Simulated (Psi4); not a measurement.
# ZnH2 (SMILES [H][Zn][H]): wB97M-V/def2-QZVPPD (density fitting, sweep point 7)

Aim: the energy change on altering one bond length of ZnH2 at wB97M-V/def2-QZVPPD (density fitting, sweep point 7), from 2 runs. The job is set up through a Python script.

Program for the calculation: Psi4 1.11.

## 1. The system as given

ZnH2 has 3 atoms, charge 0, and is taken as a singlet. As SMILES, `[H][Zn][H]`. Geometry: a GFN2-xTB relaxation, a rough one for these elements and not checked as a minimum.

Bond lengths: Zn1–H2 1.499 Å, Zn1–H3 1.499 Å. Angles: H2–Zn1–H3 180.0°.

## 2. The energy at wB97M-V/def2-QZVPPD (density fitting, sweep point 7)

calc.py reads:

```python
import psi4

psi4.set_memory(1600000000)
psi4.set_num_threads(1)
psi4.set_output_file('h2zn.out', False)

molecule = psi4.geometry("""
Zn     0.000210     0.000120    -0.000080
H     -0.018120    -0.022340     1.498900
H      0.017920     0.022220    -1.498820
symmetry c1
""")

options = {'basis': 'def2-QZVPPD', 'reference': 'rks', 'puream': True, 'scf_type': 'df', 'dft_radial_points': 99, 'dft_spherical_points': 590}
psi4.set_options(options)

e_tot = psi4.energy('wb97m-v')
print('E =', round(e_tot, 9))
```

Launch:

```sh
python calc.py
```

h2zn.out:

```text
Psi4 1.11 release

   => Loading Basis Set <=

    Name: DEF2-QZVPPD
    Role: ORBITAL
    Keyword: BASIS

         ---------------------------------------------------------
                                   SCF
                              RKS Reference
                        1 Threads,   1525 MiB Core
         ---------------------------------------------------------

  ==> Geometry <==

    Molecular point group: c1
    Full point group: Cs

    Geometry (in Angstrom), charge = 0, multiplicity = 1:

       Center              X                  Y                   Z               Mass
    ------------   -----------------  -----------------  -----------------  -----------------
         ZN          -0.000010956833    -0.000003667973    -0.000000000000    63.929142010000
         H            0.027095053414     1.499011590491    -0.000000000000     1.007825032230
         H           -0.026400031037    -1.498778920792     0.000000000000     1.007825032230

  Running in c1 symmetry.

  Rotational constants: A = 67968048.17739  B =      3.72135  C =      3.72135 [cm^-1]
  Rotational constants: A = 2037630822856.24170  B = 111563.26498  C = 111563.25887 [MHz]
  Nuclear repulsion =   21.355811379207459

  Charge       = 0
  Multiplicity = 1
  Electrons    = 32
  Nalpha       = 16
  Nbeta        = 16

  ==> Algorithm <==

  SCF Algorithm Type is DF.
  DIIS enabled.
  MOM disabled.
  Fractional occupation disabled.
  Guess Type is SAD.
  Energy threshold   = 1.00e-06
  Density threshold  = 1.00e-06
  Integral threshold = 1.00e-12

  ==> Primary Basis <==

  Basis Set: DEF2-QZVPPD
    Blend: DEF2-QZVPPD
    Number of shells: 50
    Number of basis functions: 166
    Number of Cartesian functions: 205
    Spherical Harmonics?: true
    Max angular momentum: 4

  ==> DFT Potential <==

   => LibXC <=

    Version 7.1.2

   => Composite Functional: WB97M-V <=

    wB97M-V Hyb-GGA Exchange-Correlation Functional

    Deriv               =              1
    GGA                 =           TRUE
    Meta                =           TRUE

    Exchange Hybrid     =           TRUE
    MP2 Hybrid          =          FALSE

   => Exchange-Correlation Functionals <=

    1.0000   wB97M-V exchange-correlation functional

   => Exact (HF) Exchange <=

    0.8500            HF,LR [omega = 0.3000]
    0.1500               HF

   => LibXC Density Thresholds  <==

    XC_HYB_MGGA_XC_WB97M_V:  1.00E-13

   => VV10 Non-Local Parameters <=

    VV10 B              =     6.0000E+00
    VV10 C              =     1.0000E-02

   => Molecular Quadrature <=

    Radial Scheme          =       TREUTLER
    Pruning Scheme         =           NONE
    Nuclear Scheme         =       TREUTLER

    Blocking Scheme        =         OCTREE
    BS radius alpha        =              1
    Pruning alpha          =              1
    Radial Points          =             99
    Spherical Points       =            590
    Total Points           =         168862
    Total Blocks           =           1294
    Max Points             =            256
    Max Functions          =            166
    Weights Tolerance      =       1.00E-15

   => Loading Basis Set <=

    Name: (DEF2-QZVPPD AUX)
    Role: JKFIT
    Keyword: DF_BASIS_SCF

  ==> Integral Setup <==

  DFHelper Memory: AOs need 0.193 GiB; user supplied 0.193 GiB.
  SCF_SUBTYPE=INCORE selected. In-core MEM_DF algorithm will be used.
  Using in-core AOs.

  ==> MemDFJK: Density-Fitted J/K Matrices <==

    J tasked:                   Yes
    K tasked:                   Yes
    wK tasked:                  Yes
    Omega:                3.000E-01
    Memory [MiB]:               197
    Algorithm:                 Core
    Schwarz Cutoff:           1E-12
    Mask sparsity (%):       0.4427
    Fitting Condition:        1E-10

   => Auxiliary Basis Set <=

  Basis Set: (DEF2-QZVPPD AUX)
    Blend: DEF2-UNIVERSAL-JKFIT
    Number of shells: 70
    Number of basis functions: 300
    Number of Cartesian functions: 417
    Spherical Harmonics?: true
    Max angular momentum: 6

  Cached 50.0% of DFT collocation blocks in 0.795 [GiB].

  Minimum eigenvalue in the overlap matrix is 1.3885355245E-04.
  Reciprocal condition number of the overlap matrix is 2.2280091522E-05.
    Using symmetric orthogonalization.

  ==> Pre-Iterations <==

  SCF Guess: Superposition of Atomic Densities via on-the-fly atomic UHF (no occupation information).

   -------------------------
    Irrep   Nso     Nmo
   -------------------------
     A        166     166
   -------------------------
    Total     166     166
   -------------------------

  ==> Iterations <==

                           Total Energy        Delta E     RMS |[F,P]|

   @DF-RKS iter SAD: -1777.14902818464384   -1.77715e+03   0.00000e+00
   @DF-RKS iter   1: -1778.00275413942336   -8.53726e-01   2.43897e-02 DIIS/ADIIS
   @DF-RKS iter   2: -1732.31360067851870    4.56892e+01   5.30247e-02 DIIS/ADIIS
   @DF-RKS iter   3: -1780.33768112173834   -4.80241e+01   3.33994e-03 DIIS/ADIIS
   @DF-RKS iter   4: -1780.47961308609570   -1.41932e-01   1.98720e-03 DIIS/ADIIS
   @DF-RKS iter   5: -1780.49729556459079   -1.76825e-02   1.20583e-04 DIIS/ADIIS
   @DF-RKS iter   6: -1780.49753445601777   -2.38891e-04   7.62809e-05 DIIS
   @DF-RKS iter   7: -1780.49756274024230   -2.82842e-05   1.00407e-05 DIIS
   @DF-RKS iter   8: -1780.49756349467680   -7.54434e-07   2.19357e-06 DIIS
   @DF-RKS iter   9: -1780.49756351990322   -2.52264e-08   9.43536e-08 DIIS
  Energy and wave function converged.

  ==> Post-Iterations <==

   Electrons on quadrature grid:
      Ntotal   =   32.0000000039 ; deviation = 3.943e-09

    Orbital Energies [Eh]
    ---------------------

    Doubly Occupied:

       1A   -347.842824     2A    -42.502534     3A    -37.373576
       4A    -37.373576     5A    -37.370849     6A     -5.010724
       7A     -3.369698     8A     -3.369698     9A     -3.364560
      10A     -0.642204    11A     -0.624319    12A     -0.624319
      13A     -0.620684    14A     -0.620684    15A     -0.446774
      16A     -0.378881

    Virtual:

      17A      0.016278    18A      0.016278    19A      0.044564
      20A      0.066723    21A      0.102330    22A      0.137249
      23A      0.137249    24A      0.176652    25A      0.176652
      26A      0.200837    27A      0.200837    28A      0.229825
      29A      0.262515    30A      0.276649    31A      0.276649
      32A      0.288802    33A      0.319865    34A      0.369207
      35A      0.369207    36A      0.459925    37A      0.478364
      38A      0.594188    39A      0.594188    40A      0.658650
      41A      0.658650    42A      0.692859    43A      0.692859
      44A      0.749018    45A      0.752144    46A      0.797339
      47A      0.797339    48A      0.891301    49A      0.902437
      50A      0.902438    51A      0.907344    52A      0.907344
      53A      1.020383    54A      1.020383    55A      1.041531
      56A      1.217978    57A      1.280252    58A      1.306855
      59A      1.306856    60A      1.502188    61A      1.701376
      62A      2.005522    63A      2.005522    64A      2.021194
      65A      2.021231    66A      2.043391    67A      2.122366
      68A      2.122366    69A      2.256770    70A      2.256811
      71A      2.272753    72A      2.272753    73A      2.399158
      74A      2.399159    75A      2.544211    76A      2.544211
      77A      2.563282    78A      2.699273    79A      2.715599
      80A      2.715599    81A      2.824596    82A      2.824596
      83A      2.924929    84A      2.924930    85A      2.927402
      86A      2.927402    87A      3.029656    88A      3.312584
      89A      3.399987    90A      3.399988    91A      3.499854
      92A      3.605354    93A      3.944381    94A      5.421923
      95A      5.722124    96A      5.722169    97A      5.771150
      98A      5.771150    99A      5.789246   100A      5.789246
     101A      5.807548   102A      5.880643   103A      5.880695
     104A      5.893502   105A      5.893502   106A      6.026318
     107A      6.215413   108A      6.215416   109A      6.344849
     110A      6.344849   111A      6.385083   112A      6.385084
     113A      6.933063   114A      7.062230   115A      7.509525
     116A      7.509525   117A      7.587693   118A      7.587693
     119A      7.743062   120A      7.743136   121A      7.788219
     122A      7.902471   123A      7.902560   124A      8.132331
     125A      8.154620   126A      8.154623   127A      8.205417
     128A      8.205417   129A      8.247482   130A      8.247482
     131A      8.255744   132A      8.255745   133A      8.256254
     134A      8.256254   135A      8.381736   136A      8.381741
     137A      8.522799   138A      8.522799   139A      8.886308
     140A      8.886308   141A      8.900650   142A      9.019760
     143A      9.100118   144A      9.100118   145A      9.597742
     146A     10.136703   147A     13.960962   148A     24.277085
     149A     24.277085   150A     24.293164   151A     24.293164
     152A     24.515182   153A     24.515182   154A     24.796384
     155A     27.932804   156A     27.932804   157A     27.937110
     158A     27.937110   159A     27.956505   160A     27.956506
     161A     28.105871   162A     28.105871   163A     28.407529
     164A     47.278185   165A    158.739430   166A   1007.778954

    Final Occupation by Irrep:
              A
    DOCC [    16 ]
    NA   [    16 ]
    NB   [    16 ]

  @DF-RKS Final Energy: -1780.49756351990322

   => Energetics <=

    Nuclear Repulsion Energy =             21.3558113792074593
    One-Electron Energy =               -2525.5112956851371564
    Two-Electron Energy =                 780.4425474129579925
    DFT Exchange-Correlation Energy =     -56.9201476205654444
    Empirical Dispersion Energy =           0.0000000000000000
    VV10 Nonlocal Energy =                  0.1355209936338152
    Total Energy =                      -1780.4975635199032240

Computation Completed

Properties will be evaluated at   0.000000,   0.000000,   0.000000 [a0]

Properties computed using the SCF density matrix

 Multipole Moments:

 ------------------------------------------------------------------------------------
     Multipole            Electronic (a.u.)      Nuclear  (a.u.)        Total (a.u.)
 ------------------------------------------------------------------------------------

 L = 1.  Multiply by 2.5417464519 to convert [e a0] to [Debye]
 Dipole X            :         -0.0011031            0.0006922           -0.0004109
 Dipole Y            :         -0.0004149            0.0002317           -0.0001831
 Dipole Z            :          0.0000000            0.0000000            0.0000000
 Magnitude           :                                                    0.0004498

 ------------------------------------------------------------------------------------

	total time  =         24 seconds =       0.40 minutes
```

Standard output:

```text
E = -1780.49756352
```

Wall time 25 s (1 thread of Intel Xeon 6975P-C (Granite Rapids), shared host); peak memory 1.3 GiB.

(Continued in part 2 of 2.)
